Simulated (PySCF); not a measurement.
# C3N3Nd (Nd(CN)3): the cost of one run

The runs use PySCF 2.14.0; PBE0, Nd lcecp-1-SVP with ECP49, C def2-SVP, N def2-SVP; scalar-relativistic core potentials, no spin–orbit coupling.

3 further runs of the same task are left out: 1 for a known fault of the program, 2 that didn't finish.

### Step 1. The system as given

7 atoms, charge 0, spin multiplicity 1.

Bond lengths: Nd1–C2 2.409 Å, Nd1–C4 2.409 Å, Nd1–C6 2.409 Å, C2–N3 1.167 Å, C4–N5 1.167 Å, C6–N7 1.167 Å. Angles: C2–Nd1–C4 120.0°, C2–Nd1–C6 120.0°, C4–Nd1–C6 120.0°, Nd1–C2–N3 180.0°, Nd1–C4–N5 180.0°, Nd1–C6–N7 180.0°.

Coordinates:

```
Nd    0.0000    0.0000    0.0000
C     2.4092    0.0000    0.0000
N     3.5761    0.0001    0.0000
C    -1.2046    2.0864    0.0000
N    -1.7881    3.0970    0.0000
C    -1.2046   -2.0864    0.0000
N    -1.7880   -3.0970    0.0000
```

Formal oxidation states: Nd +3. Each metal's 3 4f electrons lie in its core potential, so multiplicities, spins and levels count the valence alone. An earlier session relaxed this geometry at PBE0, Nd lcecp-1-SVP with ECP49, C def2-SVP, N def2-SVP (singlet, point group D3h).

Its energy there is -311.923461 Eh.

### Step 2. Atoms moved at random, σ = 0.03 Å

File run.py (the lines that set the calculation):

```python
mol = gto.M(atom='''
Nd     0.00018     0.02263     0.02548
C      2.42393    -0.01974    -0.01768
N      3.56675    -0.01295     0.01093
C     -1.17445     2.07502    -0.03328
N     -1.82510     3.08501     0.01204
C     -1.20797    -2.08944     0.01416
N     -1.78333    -3.06053    -0.01164''',
    basis={'Nd': 'lcecp-1-SVP', 'C': 'def2-SVP', 'N': 'def2-SVP'},
    ecp={'Nd': 'lcecp-1-SVP'},
    charge=0, spin=0)
mf = dft.RKS(mol, xc='PBE0')
mf.grids.atom_grid = (50, 194)  # f atoms: unpruned, at least (60, 302)
mf = mf.density_fit()  # fitting sets: Nd AutoAux, C def2-universal-JKFIT, N def2-universal-JKFIT
mf.conv_tol = 1e-08; mf.max_cycle = 55
mf.kernel(dm0)  # dm0: the density of the relaxed state
```

The run is started by

```bash
$ OMP_NUM_THREADS=2 python run.py
```

**Question.** How long does this run take on 2 threads of Arm Neoverse V1, shared host?

About 5.2 s.
